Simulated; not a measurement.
# K3ScSi: a trial structure relaxed, part 3 of 3

Where does this trial cell of K3ScSi go when cell and atoms are let free?

DFT PBE, scalar-relativistic, plane waves, PAW. Earlier steps stand in the parts before.

### Step 5. Final relaxation

The end of the coarse run is made exact in the group found at a tolerance of 0.06 Å and reduced to its primitive cell.

Input file input.yaml:

```yaml
crystal:
  lattice:
    - [7.3144457876, 0.0, 0.0]
    - [-3.6572228938, 6.3344958666, 0.0]
    - [0.0, 0.0, 5.1810679954]
  atoms:
    - { symbol: K, position: [0.5, 0.0, 0.0] }
    - { symbol: K, position: [0.0, 0.5, 0.0] }
    - { symbol: K, position: [0.5, 0.5, 0.0] }
    - { symbol: Sc, position: [0.0, 0.0, 0.5] }
    - { symbol: Si, position: [0.0, 0.0, 0.0] }
basis:
  ecutwfc: 420
kpoints:
  mp_grid: { grid: [6, 6, 8] }
hamiltonian:
  xc: pbe
scf:
  occupations: { method: gaussian, width: 0.1 }
output:
  forces: true
  stress: true
  eigenvalues: true
  write_density: true
  write_potential: true
  elf: true
  volumetric_format: npy
relax:
  adjacent_minimum: "off"
  f_tol: 0.01
  max_steps: 80
  cell: { stress_tol: 0.05 }
```

Run with:

```sh
> dft run input.yaml --threads 1 --pin off --max-ram 2048MiB --backend cpu --events-out ev --progress --plain --runs-dir out
```

The program printed:

```text
Warning: RAYON_NUM_THREADS=1 ignored (pool sized by the plan → 1); use --threads N
Engine: dft, aarch64-unknown-linux-gnu
Pseudopotentials: kind: paw
Pseudopotential: K, paw, valence charge 9, recommended cutoff 420 eV (normal), K.paw
Pseudopotential: Sc, paw, valence charge 11, recommended cutoff 420 eV (normal), Sc.paw
Pseudopotential: Si, paw, valence charge 4, recommended cutoff 420 eV (normal), Si.paw
Functional definition: PBE
  parameter kappa = 0.804
  parameter beta = 0.06672455060314922
  exchange = pbe_x(kappa = kappa, mu = beta*pi^2/3)
  correlation = pbe_c(beta = beta)
Crystal: 5 atoms, lattice volume = 240.056 Å³
Basis set: ecut = 420 eV, 4673 PW (Γ), exchange–correlation on 100×100×72 points (8 copies of the dense FFT grid, shifted against one another)
Bands: 26, of which v1, the nominal top of the filled ones, is band 21 counted from 1 (20 counted from 0)
Symmetry: 24 space group operations
Space group: P6/mmm (ITA 191), of the structure as read, at distance tolerance 6.2e-5 Å
k-points: 35 of 288
Non-local potential: K, projectors of the file, l = 0: 3, l = 1: 2, l = 2: 2
Non-local potential: Sc, projectors of the file, l = 0: 3, l = 1: 2, l = 2: 3, l = 3: 1
Non-local potential: Si, projectors of the file, l = 0: 2, l = 1: 2, l = 2: 2
PAW form: soft (Blöchl's): semilocal exchange-correlation on the pseudo side does not see the compensation charge
PAW one-centre angular grid: K, 110 points (default); XC on 64 Gauss nodes
PAW one-centre angular grid: Sc, 590 points (default); XC on 64 Gauss nodes
PAW one-centre angular grid: Si, 110 points (default); XC on 64 Gauss nodes
Initial density: superposition of atomic densities (neutral atoms: chi_scale 0, normalization atom), corrected by the library's trained network
Initial wavefunctions: pseudopotential atomic-orbital guess
Functional: x = pbe(κ = 0.804, μ = 0.2195149727645171), c = pbe(β = 0.06672455060314922)
SCF iter   1: F=—  HF=-7383.374694 eV  |F-HF|=—  |Δ(HF+E_count)|=         —  Δρ=3.79e-3  dr2=3.31e-2  ethr=1.77e-3  ⟨swp⟩=6.3  Hψ=4434  notcnv=0
preconditioner: auto → Kerker (q_TF=auto, 2.040 Å⁻¹)  [metal: Δε(μ)=0.047 eV  Ē_g=2.934 eV  σ=0.100 eV  W_gap=0.25  n_scr=32 (ndim 8)  ℏωp=7.6 eV  f_vac=0.000  D(μ)=2.23/eV (n_scr^D=8)]
SCF iter   2: F=—  HF=-7383.370122 eV  |F-HF|=—  |Δ(HF+E_count)|=   4.57e-3  Δρ=2.01e-3  dr2=1.33e-2  ethr=7.89e-5  ⟨swp⟩=2.0  Hψ=1335  notcnv=0  defer=1
SCF iter   3: F=—  HF=-7383.369014 eV  |F-HF|=—  |Δ(HF+E_count)|=   1.11e-3  Δρ=6.50e-4  dr2=3.49e-3  ethr=3.16e-5  ⟨swp⟩=2.0  Hψ=1048  notcnv=0  defer=1
SCF iter   4: F=—  HF=-7383.368971 eV  |F-HF|=—  |Δ(HF+E_count)|=   4.23e-5  Δρ=6.11e-4  dr2=2.24e-3  ethr=8.31e-6  ⟨swp⟩=2.1  Hψ=1320  notcnv=0  defer=1
SCF iter   5: F=—  HF=-7383.368729 eV  |F-HF|=—  |Δ(HF+E_count)|=   2.42e-4  Δρ=2.67e-4  dr2=3.68e-4  ethr=5.34e-6  ⟨swp⟩=2.0  Hψ=1058  notcnv=0  defer=1
SCF iter   6: F=—  HF=-7383.368691 eV  |F-HF|=—  |Δ(HF+E_count)|=   3.85e-5  Δρ=6.94e-5  dr2=2.22e-5  ethr=8.76e-7  ⟨swp⟩=2.1  Hψ=1056  notcnv=0  defer=1
SCF iter   7: F=—  HF=-7383.368659 eV  |F-HF|=—  |Δ(HF+E_count)|=   3.19e-5  Δρ=1.71e-5  dr2=1.20e-6  ethr=5.29e-8  ⟨swp⟩=2.0  Hψ=1097  notcnv=0  defer=1
SCF iter   8: F=—  HF=-7383.368660 eV  |F-HF|=—  |Δ(HF+E_count)|=   6.61e-7  Δρ=6.26e-6  dr2=2.95e-7  ethr=2.86e-9  ⟨swp⟩=2.0  Hψ=1515  notcnv=0  defer=1
SCF iter   9: F=—  HF=-7383.368660 eV  |F-HF|=—  |Δ(HF+E_count)|=   1.05e-7  Δρ=5.01e-6  dr2=2.43e-7  ethr=2.38e-10  ⟨swp⟩=10.5  Hψ=5835  notcnv=0
SCF iter  10: F=-7383.368660 eV  HF=-7383.368660 eV  |F-HF|=2.62e-10  |Δ(HF+E_count)|=   1.90e-8  Δρ=8.47e-7  dr2=2.75e-9  ethr=2.38e-10  ⟨swp⟩=6.5  Hψ=5065  notcnv=0
SCF 1 converged in 10 iterations: F = -7383.368660 eV  dr2 = 2.75e-9
relax step   1: F+E_penalty+E_count = -7383.36865969 eV  Δ(F+E_penalty+E_count) = +0.000e0 eV  max|allowed force component| = 3.813e-30 eV/Å  Δτ_max = 0.0000 Å  P = +0.105 GPa  Ω = 240.056 Å³  (10 SCF iters, dr2 threshold 1.00e-7 eV, accepted)
Crystal: 5 atoms, lattice volume = 240.848 Å³
Initial density: handed on by an earlier stage of this run
Initial wavefunctions: those handed on with the density
iter 1 solved again at ethr=3.64e-7 eV; its pass at ethr=3.10e-3 eV (dr2=1.53e-4 eV) is discarded
SCF iter   1: F=—  HF=-7383.369293 eV  |F-HF|=—  |Δ(HF+E_count)|=         —  Δρ=9.70e-5  dr2=1.28e-4  ethr=3.64e-7  ⟨swp⟩=2.1  Hψ=4696  notcnv=0
preconditioner: auto → Kerker (q_TF=auto, 2.039 Å⁻¹)  [metal: Δε(μ)=0.054 eV  Ē_g=2.892 eV  σ=0.100 eV  W_gap=0.29  n_scr=32 (ndim 8)  ℏωp=7.6 eV  f_vac=0.000  D(μ)=2.60/eV (n_scr^D=8)]
SCF iter   2: F=—  HF=-7383.369279 eV  |F-HF|=—  |Δ(HF+E_count)|=   1.34e-5  Δρ=4.70e-5  dr2=3.18e-5  ethr=3.05e-7  ⟨swp⟩=2.0  Hψ=1008  notcnv=0
SCF iter   3: F=—  HF=-7383.369241 eV  |F-HF|=—  |Δ(HF+E_count)|=   3.81e-5  Δρ=1.89e-5  dr2=2.56e-6  ethr=7.58e-8  ⟨swp⟩=2.0  Hψ=1029  notcnv=0
SCF iter   4: F=—  HF=-7383.369241 eV  |F-HF|=—  |Δ(HF+E_count)|=   1.18e-8  Δρ=2.11e-5  dr2=1.96e-6  ethr=6.10e-9  ⟨swp⟩=2.0  Hψ=1567  notcnv=0
SCF iter   5: F=—  HF=-7383.369241 eV  |F-HF|=—  |Δ(HF+E_count)|=   2.56e-7  Δρ=3.86e-6  dr2=6.87e-8  ethr=4.66e-9  ⟨swp⟩=2.0  Hψ=1041  notcnv=0
SCF iter   6: F=-7383.369241 eV  HF=-7383.369241 eV  |F-HF|=1.28e-9  |Δ(HF+E_count)|=   8.61e-9  Δρ=1.23e-6  dr2=6.92e-9  ethr=1.27e-10  ⟨swp⟩=8.1  Hψ=4538  notcnv=0
SCF 2 converged in 6 iterations: F = -7383.369241 eV  dr2 = 6.92e-9
relax step   2: F+E_penalty+E_count = -7383.36924085 eV  Δ(F+E_penalty+E_count) = -5.812e-4 eV  max|allowed force component| = 1.115e-29 eV/Å  Δτ_max = 0.0000 Å  P = +0.077 GPa  Ω = 240.848 Å³  energy of the carried Pulay correction = -2.919e-5 eV  (6 SCF iters, dr2 threshold 5.33e-8 eV, accepted)
Crystal: 5 atoms, lattice volume = 243.287 Å³
Basis set: ecut = 420 eV, 4757 PW (Γ), exchange–correlation on 100×100×72 points (8 copies of the dense FFT grid, shifted against one another)
iter 1 solved again at ethr=3.61e-6 eV; its pass at ethr=3.10e-3 eV (dr2=1.52e-3 eV) is discarded
SCF iter   1: F=—  HF=-7383.370277 eV  |F-HF|=—  |Δ(HF+E_count)|=         —  Δρ=2.97e-4  dr2=1.22e-3  ethr=3.61e-6  ⟨swp⟩=2.0  Hψ=4722  notcnv=0
preconditioner: auto → Kerker (q_TF=auto, 2.036 Å⁻¹)  [metal: Δε(μ)=0.047 eV  Ē_g=2.879 eV  σ=0.100 eV  W_gap=0.26  n_scr=32 (ndim 8)  ℏωp=7.5 eV  f_vac=0.000  D(μ)=2.76/eV (n_scr^D=8)]
SCF iter   2: F=—  HF=-7383.370130 eV  |F-HF|=—  |Δ(HF+E_count)|=   1.47e-4  Δρ=1.61e-4  dr2=3.90e-4  ethr=2.92e-6  ⟨swp⟩=2.0  Hψ=962  notcnv=0
SCF iter   3: F=—  HF=-7383.370061 eV  |F-HF|=—  |Δ(HF+E_count)|=   6.93e-5  Δρ=5.31e-5  dr2=2.26e-5  ethr=9.29e-7  ⟨swp⟩=2.0  Hψ=1026  notcnv=0
SCF iter   4: F=—  HF=-7383.370029 eV  |F-HF|=—  |Δ(HF+E_count)|=   3.17e-5  Δρ=2.84e-5  dr2=3.03e-6  ethr=5.38e-8  ⟨swp⟩=2.0  Hψ=1194  notcnv=0
SCF iter   5: F=—  HF=-7383.370029 eV  |F-HF|=—  |Δ(HF+E_count)|=   2.61e-7  Δρ=8.28e-6  dr2=4.04e-7  ethr=7.21e-9  ⟨swp⟩=2.0  Hψ=1635  notcnv=0
SCF iter   6: F=-7383.370029 eV  HF=-7383.370029 eV  |F-HF|=7.34e-9  |Δ(HF+E_count)|=   2.28e-8  Δρ=2.38e-6  dr2=2.95e-8  ethr=7.38e-11  ⟨swp⟩=7.0  Hψ=5354  notcnv=0
SCF 3 converged in 6 iterations: F = -7383.370029 eV  dr2 = 2.95e-8
relax step   3: F+E_penalty+E_count = -7383.37002897 eV  Δ(F+E_penalty+E_count) = -7.881e-4 eV  max|allowed force component| = 1.239e-29 eV/Å  Δτ_max = 0.0000 Å  P = +0.003 GPa  Ω = 243.287 Å³  energy of the carried Pulay correction = -1.202e-4 eV  (6 SCF iters, dr2 threshold 3.10e-8 eV, accepted)
Initial wavefunctions: pseudopotential atomic-orbital guess (no wavefunctions were taken with the density)
iter 1 solved again at ethr=1.72e-6 eV; its pass at ethr=3.10e-3 eV (dr2=7.23e-4 eV) is discarded
SCF iter   1: F=—  HF=-7383.370177 eV  |F-HF|=—  |Δ(HF+E_count)|=         —  Δρ=1.03e-5  dr2=6.24e-8  ethr=1.72e-6  ⟨swp⟩=3.0  Hψ=6507  notcnv=0
eigensolver tolerance schedule: the retry pair's looser diagonalisation over-reported the residual by 11581.67 of it (diagonalisation noise at an unbounded share of the residual, at the tolerance the schedule requests for it); recorded, not acted on — ethr = c·dr2/N_el stays at c = 1.0e-1
preconditioner: auto → Kerker (q_TF=auto, 2.036 Å⁻¹)  [metal: Δε(μ)=0.040 eV  Ē_g=2.887 eV  σ=0.100 eV  W_gap=0.22  n_scr=32 (ndim 8)  ℏωp=7.5 eV  f_vac=0.000  D(μ)=2.64/eV (n_scr^D=8)]
SCF iter   2: F=—  HF=-7383.370151 eV  |F-HF|=—  |Δ(HF+E_count)|=   2.55e-5  Δρ=6.16e-6  dr2=2.53e-8  ethr=1.49e-10  ⟨swp⟩=3.1  Hψ=1903  notcnv=0
SCF iter   3: F=—  HF=-7383.370152 eV  |F-HF|=—  |Δ(HF+E_count)|=   3.57e-7  Δρ=2.36e-6  dr2=8.63e-9  ethr=6.03e-11  ⟨swp⟩=2.0  Hψ=1641  notcnv=0
SCF iter   4: F=—  HF=-7383.370152 eV  |F-HF|=—  |Δ(HF+E_count)|=   5.29e-8  Δρ=6.55e-7  dr2=4.22e-9  ethr=2.06e-11  ⟨swp⟩=2.0  Hψ=1081  notcnv=0
SCF iter   5: F=—  HF=-7383.370152 eV  |F-HF|=—  |Δ(HF+E_count)|=  2.10e-10  Δρ=3.66e-7  dr2=1.32e-9  ethr=1.00e-11  ⟨swp⟩=1.2  Hψ=918  notcnv=0
SCF iter   6: F=-7383.370152 eV  HF=-7383.370152 eV  |F-HF|=8.19e-12  |Δ(HF+E_count)|=  2.42e-10  Δρ=1.16e-7  dr2=4.69e-11  ethr=1.00e-12  ⟨swp⟩=5.1  Hψ=4364  notcnv=0
SCF 4 converged in 6 iterations: F = -7383.370152 eV  dr2 = 4.69e-11
relax step   4: F+E_penalty+E_count = -7383.37015157 eV  Δ(F+E_penalty+E_count) = -1.226e-4 eV  max|allowed force component| = 2.703e-29 eV/Å  Δτ_max = 0.0000 Å  P = +0.003 GPa  Ω = 243.287 Å³  stress off target by 3.92e-3 GPa  SCF on the basis re-selected at this cell (its energy is not comparable with the rows above)  (6 SCF iters)
basis re-selected at this cell: Δ(F+E_penalty+E_count) = -1.226e-4 eV, ΔP = +0.000 GPa vs the last step (what re-selecting the basis moved, of the pressure what is left beyond the Pulay correction that the steps carried, after the strain that the cell walked since its last selection, with what the two solves' SCF thresholds leave and, on support functions, any second-order correction that the steps lacked; it is no measure of the basis error at this ecutwfc). This SCF's stress stands 3.92e-3 GPa from its target on what of the cell is left free (relax.cell.stress_tol is 5.00e-2 GPa) and its largest allowed force component is 2.70e-29 eV/Å (relax.f_tol is 1.00e-2 eV/Å): within both
SCF converged after 6 iterations
Free energy (F): -7383.370152 eV
Harris-Foulkes:  -7383.370152 eV  (|F-HF|=8.19e-12)
Internal energy: -7383.356964 eV  (E = F + TS)
E sigma→0 (E₀):  -7383.363558 eV
Entropy (-TS):   -0.013188 eV (-2.638 meV/atom)
Fermi energy:    3.143315 eV
--- Per-component energies (eV) ---
  E_band       = -639.782896
  E_kinetic    = 1054.917249
  E_local      = -3473.404645  (includes V_loc(G=0)·N_el)
  E_nonlocal   = 147.941407
  E_hartree    = 1249.505465
  E_xc         = -559.861548
  E_vxc        = -663.643582  (∫ρ·V_xc dr)
  E_paw        = -3813.337905  (= ΣΔE_a)
  E_vpaw       = -204.604279  (= ΣTr[D̂ρ^β])
  E_aug_tail   = 0.000006  (compensation charges beyond the density's cutoff)
  E_ewald      = -1989.116993
  E_smearing   = -0.013188  (= −TS)
  E_closure    = -0.000000  (closes the sum)
  Σ components = -7383.370152   (vs F -7383.370152, Δ=0.00e0)
--- Forces (eV/Å), atoms counted from 1 ---
  atom   1  K     -0.00000000     0.00000000     0.00000000
  atom   2  K      0.00000000    -0.00000000     0.00000000
  atom   3  K      0.00000000    -0.00000000     0.00000000
  atom   4  Sc    -0.00000000    -0.00000000     0.00000000
  atom   5  Si    -0.00000000     0.00000000     0.00000000
  max |Σ_I F_I| component: 2.26e-29 eV/Å
--- Stress (GPa, compression-positive) ---
        0.003241       0.000000      -0.000000
        0.000000       0.003241      -0.000000
       -0.000000      -0.000000       0.003918
  P = ⅓ Tr σ = 0.0035 GPa (0.035 kbar)
--- Band table (eV; the first three rows and the last of 35) ---
  k-point 0: bands = ["-47.4079", "-28.9982", "-28.9548", "-28.9548", "-26.2174", "-26.2174", "-25.6067", "-12.8802", "-12.5644", "-12.5644", "-12.4598", "-12.3999", "-12.3999", "-12.3323", "-12.3323", "-12.2390", "-3.6514", "1.5050", "2.3779", "2.3779", "3.0536", "3.4044", "3.4044", "3.8248", "3.8248", "4.2065"]
  k-point 1: bands = ["-47.4078", "-28.9981", "-28.9548", "-28.9548", "-26.2174", "-26.2174", "-25.6072", "-12.8799", "-12.5643", "-12.5643", "-12.4619", "-12.4015", "-12.4015", "-12.3322", "-12.3322", "-12.2389", "-3.5805", "1.5621", "2.3231", "2.3231", "2.6130", "3.4541", "3.4541", "3.9084", "3.9084", "4.1691"]
  k-point 2: bands = ["-47.4078", "-28.9980", "-28.9547", "-28.9547", "-26.2174", "-26.2174", "-25.6085", "-12.8792", "-12.5638", "-12.5638", "-12.4671", "-12.4053", "-12.4053", "-12.3319", "-12.3319", "-12.2387", "-3.3920", "1.4483", "2.1545", "2.2092", "2.2092", "3.5812", "3.5812", "3.9910", "4.0909", "4.0909"]
  k-point 34: bands = ["-47.4077", "-28.9763", "-28.9763", "-28.9546", "-26.2174", "-26.2174", "-25.6103", "-12.6941", "-12.6941", "-12.4861", "-12.4425", "-12.4425", "-12.4145", "-12.4108", "-12.3171", "-12.3171", "-2.9627", "0.6912", "1.6915", "1.6915", "3.2589", "3.2589", "3.2823", "3.9244", "3.9244", "4.5934"]
--- Relaxed structure (3 steps of the walk, 3 accepted, 1 SCFs on fresh bases) ---
  F+E_penalty+E_count = -7383.37015157 eV   max|allowed force component| = 2.703e-29 eV/Å   (the final SCF, on the basis selected at the relaxed cell)
  cell:  # Å, volume = 243.2874 Å³
    - [7.363735403795846, 0.0, 0.0]
    - [-3.681867701897923, 6.377181926434063, 0.0]
    - [0.0, 0.0, 5.1807490519895625]
  atoms:
    - { symbol: K, position: [0.49999999999999994, -3.167066594787714e-37, 0.0] }
    - { symbol: K, position: [2.7755575615628914e-17, 0.5, 0.0] }
    - { symbol: K, position: [0.5, 0.5, 0.0] }
    - { symbol: Sc, position: [2.9795285253275203e-37, -1.583533297393857e-37, 0.5] }
    - { symbol: Si, position: [-3.674601804724511e-38, 4.75059989218157e-37, 0.0] }
```

Wall time 44 s (1 thread of Arm Neoverse V2, shared host); peak memory 0.54 GiB.

The steps of the relaxation:

```csv
step,E - E(step 1) (eV/cell),largest force component (eV/Å),pressure (GPa),volume (Å³)
1,0.0000,0.0000,0.11,240.06
2,-0.0006,0.0000,0.08,240.85
3,-0.0014,0.0000,0.00,243.29
4,-0.0015,0.0000,0.00,243.29
```

Step 1 is the start. Step 4 repeats the geometry before it on a plane-wave basis chosen anew for that cell, so its energy need not be comparable with the rows above.

|  | before | after | change |
| --- | --- | --- | --- |
| a (Å) | 7.314 | 7.364 | +0.7 % |
| b (Å) | 7.314 | 7.364 | +0.7 % |
| c (Å) | 5.181 | 5.181 | 0.0 % |
| volume (Å³/atom) | 48.01 | 48.66 | +1.3 % |
| shortest distance (Å) | 2.591 | 2.590 | 0.0 % |
| space group (0.01 Å) | P6/mmm | P6/mmm | same |

The run keeps the 24 symmetry operations of the start, so it could not have lowered the symmetry.

Density in a lattice plane of the grid's cell (edges 7.36 and 5.18 Å, at 0.000 of the third edge), which holds K and Sc and Si.

Values in e/Å³, 8 rows by 12 columns:
```
0.44 0.39 0.16 0.06 0.07 0.79 2.10 0.79 0.07 0.06 0.16 0.39
0.38 0.24 0.10 0.04 0.03 0.05 0.10 0.05 0.03 0.04 0.10 0.24
2.90 0.68 0.07 0.03 0.02 0.02 0.01 0.02 0.02 0.03 0.07 0.68
7.41 3.00 0.10 0.03 0.02 0.01 0.01 0.01 0.02 0.03 0.10 3.00
2.90 0.68 0.07 0.03 0.02 0.02 0.01 0.02 0.02 0.03 0.07 0.68
0.38 0.24 0.10 0.04 0.03 0.05 0.10 0.05 0.03 0.04 0.10 0.24
0.44 0.39 0.16 0.06 0.07 0.79 2.10 0.79 0.07 0.06 0.16 0.39
0.04 0.31 0.19 0.06 0.15 2.38 4.16 2.38 0.15 0.06 0.19 0.31
```
Columns run along the first of these edges and rows up along the second, over one cell in 12 and 8 even steps from the bottom left corner. Atoms in the plane (fractional): K at (0.50, 0.00), Sc at (0.00, 0.50), Si at (1.00, 0.00).

ELF in the same plane.

Ten even steps from ' ' (0.00) to '@' (0.87):
```
==++##%%%%##--  ..##@@@@@@@@@@##..  --##%%%%##++
@@@@@@@@%%##==    ==%%@@@@@@%%==    ==##%%@@@@@@
@@@@@@%%%%**==..    ::++**++::    ..==**%%%%@@@@
------====++==::..              ..::==++====----
##++::....::----::..          ..::----::....::++
**####::  ..--====--::......::--====--..  ::####
  ==%%++  ..::======----------======::..  ++%%==
**####::  ..--====--::......::--====--..  ::####
##++::....::----::..          ..::----::....::++
------====++==::..              ..::==++====----
@@@@@@%%%%**==..    ::++**++::    ..==**%%%%@@@@
@@@@@@@@%%##==    ==%%@@@@@@%%==    ==##%%@@@@@@
==++##%%%%##--  ..##@@@@@@@@@@##..  --##%%%%##++
##==++%%%%**--  ::%%@@%%**%%@@%%::  --**%%%%++==
```
Columns run along the first of these edges and rows up along the second, over one cell in 24 and 14 even steps from the bottom left corner. Atoms in the plane (fractional): K at (0.50, 0.00), Sc at (0.00, 0.50), Si at (1.00, 0.00).

Both are smooth fields of the valence electrons: close to the nuclei they are not physical.

Outside the cores ELF peaks at 0.87 on the Si–Sc line, 1.0 Å from Si; 0.87 beside Si, off the lines to its neighbours, 1.0 Å from Si.

### Step 6. Summary of results

What follows sums up all 3 parts. Changes of volume or cell count from the first structure of part 1.

```
                              quantity                                                                       value
symmetry at the end (tolerance 0.05 Å)                                                space group P6/mmm (No. 191)
                     conventional cell  a = 7.364 Å, b = 7.364 Å, c = 5.181 Å, α = 90.00°, β = 90.00°, γ = 120.00°
                                volume                                                               48.66 Å³/atom
              energy over the elements                                                               +0.32 eV/atom
                       gap on the mesh                                                                none (metal)
```

**Reading.** The space group P6/mmm (No. 191) is kept, and the volume per atom grows by 49.5 % from the first guess. With a positive formation energy it can't be a ground state. No finished test with a distortion of lower symmetry is shown, so the end may be a saddle point. Other magnetic orders were not searched.
